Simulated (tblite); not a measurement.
# C2H7GeI (SMILES [H][Ge]([CH3])([CH3])[I]): levels of theory compared

We compute a comparison of 4 runs (GFN2-xTB, GFN1-xTB, IPEA1-xTB) of C2H7GeI. 

Program for the calculation: tblite 0.8.0.

4 further runs of the same task are left out: 4 set aside as unsound or not needed.

## (1) Starting point

C2H7GeI has 11 atoms, charge 0, and is taken as a singlet. SMILES: `[H][Ge]([CH3])([CH3])[I]`. The shape comes from GFN2-xTB, which is rough for such elements, and wasn't checked as a minimum.

Bond lengths: Ge1–C3 1.976 Å, Ge1–C7 1.976 Å, Ge1–I11 2.511 Å, Ge1–H2 1.521 Å, C3–H4 1.087 Å, C3–H5 1.086 Å, C3–H6 1.088 Å, C7–H8 1.087 Å, C7–H9 1.088 Å, C7–H10 1.086 Å. Some angles: C3–Ge1–C7 114.1°, C3–Ge1–I11 107.3°, C7–Ge1–I11 107.2°, Ge1–C3–H4 111.2°, Ge1–C3–H5 110.5°, Ge1–C3–H6 110.1°, H2–Ge1–C3 111.7°, H2–Ge1–C7 111.6°, H2–Ge1–I11 104.2°, Ge1–C7–H8 111.2°.

## (2) A calculation of the kind “dissociation” at GFN2-xTB (run 1)

File calc.py:

```python
# GFN2-xTB bond snapping energies
import json
import numpy as np
from tblite.interface import Calculator

symbols = ["Ge", "H", "C", "H", "H", "H", "C", "H", "H", "H", "I"]
numbers = np.array([32, 1, 6, 1, 1, 1, 6, 1, 1, 1, 53])
positions = np.array([  # bohr
    [-0.458353, -0.781383, 0.924454],
    [-0.580392, -0.986135, 3.788164],
    [3.055819, -0.985568, -0.323994],
    [3.940551, -2.752991, 0.236121],
    [4.175199, 0.563611, 0.424338],
    [3.085413, -0.873224, -2.377616],
    [-2.349515, 2.186054, -0.326431],
    [-4.294970, 2.158464, 0.335143],
    [-2.370529, 2.196655, -2.382888],
    [-1.470566, 3.924545, 0.319647],
    [-2.732695, -4.650049, -0.616958],
])

def run(atoms, charge, uhf):
    xtb = Calculator("GFN2-xTB", numbers[atoms], positions[atoms], charge=charge, uhf=uhf)
    xtb.set("verbosity", 0)
    return xtb.singlepoint()

result = run(list(range(len(numbers))), 0, 0)
a, b = [0, 1, 2, 4, 5, 6, 7, 8, 9, 10], [3]  # atoms on either side of the bond
channels = [[0, 1, 0, 1], [1, 0, -1, 0]]  # charge and unpaired electrons of a, then of b
print(f"whole molecule: E = {result.get('energy'):.8f} Eh")
print("fragment a:", " ".join(symbols[i] for i in a), "  fragment b:", " ".join(symbols[i] for i in b))
de = []
for qa, na, qb, nb in channels:
    ea, eb = run(a, qa, na).get("energy"), run(b, qb, nb).get("energy")
    de.append(float(ea + eb - result.get("energy")))
    print(f"a({qa:+d}, {na}) + b({qb:+d}, {nb}): E(a) = {ea:.6f}, E(b) = {eb:.6f} Eh, snapping energy {de[-1] * 2625.4996:.3f} kJ/mol")
out = {k: np.asarray(result.get(k)).tolist() for k in ("energy", "gradient", "charges", "dipole", "orbital-energies", "orbital-occupations")}
out.update(symbols=symbols, positions=(positions * 0.529177210903).tolist(), snap=de)
json.dump(out, open("results.json", "w"))
```

Run with:

```bash
$ python calc.py
```

Log:

```text
whole molecule: E = -13.63511928 Eh
fragment a: Ge H C H H C H H H I   fragment b: H
a(+0, 1) + b(+0, 1): E(a) = -13.026804, E(b) = -0.393483 Eh, snapping energy 564.043 kJ/mol
a(+1, 0) + b(-1, 0): E(a) = -12.531209, E(b) = -0.610747 Eh, snapping energy 1294.801 kJ/mol
```

Run time: 0.71 s. Hardware: 1 thread of Intel Xeon at 2.50GHz (Skylake/Cascade Lake), shared host.

## (3) A calculation of the kind “dissociation” at GFN1-xTB (run 2)

File job.py:

```python
import json
import numpy as np
from tblite.interface import Calculator

symbols = ["Ge", "H", "C", "H", "H", "H", "C", "H", "H", "H", "I"]
numbers = np.array([32, 1, 6, 1, 1, 1, 6, 1, 1, 1, 53])
positions = np.array([  # bohr
    [-0.458353, -0.781383, 0.924454],
    [-0.580392, -0.986135, 3.788164],
    [3.055819, -0.985568, -0.323994],
    [3.940551, -2.752991, 0.236121],
    [4.175199, 0.563611, 0.424338],
    [3.085413, -0.873224, -2.377616],
    [-2.349515, 2.186054, -0.326431],
    [-4.294970, 2.158464, 0.335143],
    [-2.370529, 2.196655, -2.382888],
    [-1.470566, 3.924545, 0.319647],
    [-2.732695, -4.650049, -0.616958],
])

def run(atoms, charge, uhf):
    tb = Calculator("GFN1-xTB", numbers[atoms], positions[atoms], charge=charge, uhf=uhf)
    tb.set("verbosity", 0)
    tb.add("spin-polarization", 1.0)
    return tb.singlepoint()

wfn = run(list(range(len(numbers))), 0, 0)
a, b = [0, 1, 2, 3, 4, 5, 6, 7, 8, 10], [9]  # atoms on either side of the bond
channels = [[0, 1, 0, 1], [1, 0, -1, 0]]  # charge and unpaired electrons of a, then of b
print(f"whole molecule: E = {wfn.get('energy'):.8f} Eh")
print("fragment a:", " ".join(symbols[i] for i in a), "  fragment b:", " ".join(symbols[i] for i in b))
de = []
for qa, na, qb, nb in channels:
    ea, eb = run(a, qa, na).get("energy"), run(b, qb, nb).get("energy")
    de.append(float(ea + eb - wfn.get("energy")))
    print(f"a({qa:+d}, {na}) + b({qb:+d}, {nb}): E(a) = {ea:.6f}, E(b) = {eb:.6f} Eh, snapping energy {de[-1] * 2625.4996:.3f} kJ/mol")
out = {k: np.asarray(wfn.get(k)).tolist() for k in ("energy", "gradient", "charges", "dipole", "orbital-energies", "orbital-occupations")}
out.update(symbols=symbols, positions=(positions * 0.529177210903).tolist(), snap=de)
json.dump(out, open("results.json", "w"))
```

Run with:

```bash
$ python job.py
```

Log:

```text
whole molecule: E = -13.68435341 Eh
fragment a: Ge H C H H H C H H I   fragment b: H
a(+0, 1) + b(+0, 1): E(a) = -13.061408, E(b) = -0.437242 Eh, snapping energy 487.564 kJ/mol
a(+1, 0) + b(-1, 0): E(a) = -12.551028, E(b) = -0.567809 Eh, snapping energy 1484.761 kJ/mol
```

It took 0.94 s on 1 thread of Intel Xeon at 2.50GHz (Skylake/Cascade Lake), shared host.

Run 3 isn't shown in full; the table further down has it.

## (4) A calculation of the kind “dissociation” at IPEA1-xTB (ALPB ethylacetate) (run 4)

File run.py:

```python
import json
import numpy as np
from tblite.interface import Calculator

symbols = ["Ge", "H", "C", "H", "H", "H", "C", "H", "H", "H", "I"]
numbers = np.array([32, 1, 6, 1, 1, 1, 6, 1, 1, 1, 53])
positions = np.array([  # bohr
    [-0.458353, -0.781383, 0.924454],
    [-0.580392, -0.986135, 3.788164],
    [3.055819, -0.985568, -0.323994],
    [3.940551, -2.752991, 0.236121],
    [4.175199, 0.563611, 0.424338],
    [3.085413, -0.873224, -2.377616],
    [-2.349515, 2.186054, -0.326431],
    [-4.294970, 2.158464, 0.335143],
    [-2.370529, 2.196655, -2.382888],
    [-1.470566, 3.924545, 0.319647],
    [-2.732695, -4.650049, -0.616958],
])

def run(atoms, charge, uhf):
    calc = Calculator("IPEA1-xTB", numbers[atoms], positions[atoms], charge=charge, uhf=uhf)
    calc.set("verbosity", 0)
    calc.add("spin-polarization", 1.0)
    calc.add("alpb-solvation", "ethylacetate")
    return calc.singlepoint()

sp = run(list(range(len(numbers))), 0, 0)
a, b = [0, 1, 2, 3, 4, 5, 6, 7, 8, 10], [9]  # atoms on either side of the bond
channels = [[0, 1, 0, 1], [1, 0, -1, 0]]  # charge and unpaired electrons of a, then of b
print(f"whole molecule: E = {sp.get('energy'):.8f} Eh")
print("fragment a:", " ".join(symbols[i] for i in a), "  fragment b:", " ".join(symbols[i] for i in b))
de = []
for qa, na, qb, nb in channels:
    ea, eb = run(a, qa, na).get("energy"), run(b, qb, nb).get("energy")
    de.append(float(ea + eb - sp.get("energy")))
    print(f"a({qa:+d}, {na}) + b({qb:+d}, {nb}): E(a) = {ea:.6f}, E(b) = {eb:.6f} Eh, snapping energy {de[-1] * 627.5095:.3f} kcal/mol")
out = {k: np.asarray(sp.get(k)).tolist() for k in ("energy", "gradient", "charges", "dipole", "orbital-energies", "orbital-occupations")}
out.update(symbols=symbols, positions=(positions * 0.529177210903).tolist(), snap=de)
json.dump(out, open("results.json", "w"))
```

Run with:

```bash
$ python run.py
```

Log:

```text
whole molecule: E = -15.06979327 Eh
fragment a: Ge H C H H H C H H I   fragment b: H
a(+0, 1) + b(+0, 1): E(a) = -14.395091, E(b) = -0.420011 Eh, snapping energy 159.821 kcal/mol
a(+1, 0) + b(-1, 0): E(a) = -13.952738, E(b) = -0.764865 Eh, snapping energy 221.003 kcal/mol
```

Run time: 0.39 s. Hardware: 1 thread of Intel Xeon at 2.50GHz (Skylake/Cascade Lake), shared host.

## (5) All runs side by side

| run | level | spin polarization | energy (Eh) | dipole moment (D) | HOMO energy (eV) | LUMO energy (eV) | wall time |
| --- | --- | --- | --- | --- | --- | --- | --- |
| 1 | GFN2-xTB | – | -13.635119 | 6.29 | -11.16 | -5.14 | 0.71 s |
| 2 | GFN1-xTB | 1 | -13.684353 | 2.00 | -11.59 | -5.46 | 0.94 s |
| 3 | IPEA1-xTB | – | -15.059576 | 2.83 | -11.98 | -6.26 | 1.4 s |
| 4 | IPEA1-xTB (ALPB ethylacetate) | 1 | -15.069793 | 2.87 | -11.93 | -6.20 | 0.39 s |

## (6) What came out

| quantity | value |
| --- | --- |
| run 4: total energy | -15.06979 Eh |
| run 4: dipole moment | 2.87 D |
| run 4: HOMO energy | -11.93 eV |
| run 4: LUMO energy | -6.20 eV |
| run 4: HOMO–LUMO gap | 5.73 eV |
| run 4: largest force on an atom | 0.905 eV/Å |

What this shows: The dipole moment (its size) runs from 2.00 D (GFN1-xTB) to 6.29 D (GFN2-xTB). The HOMO–LUMO gap runs from 5.72 eV (IPEA1-xTB) to 6.13 eV (GFN1-xTB). Force-field and semi-empirical energies have zeros of their own, so their totals don't compare. All runs together took 3.4 s, the longest 1.4 s.
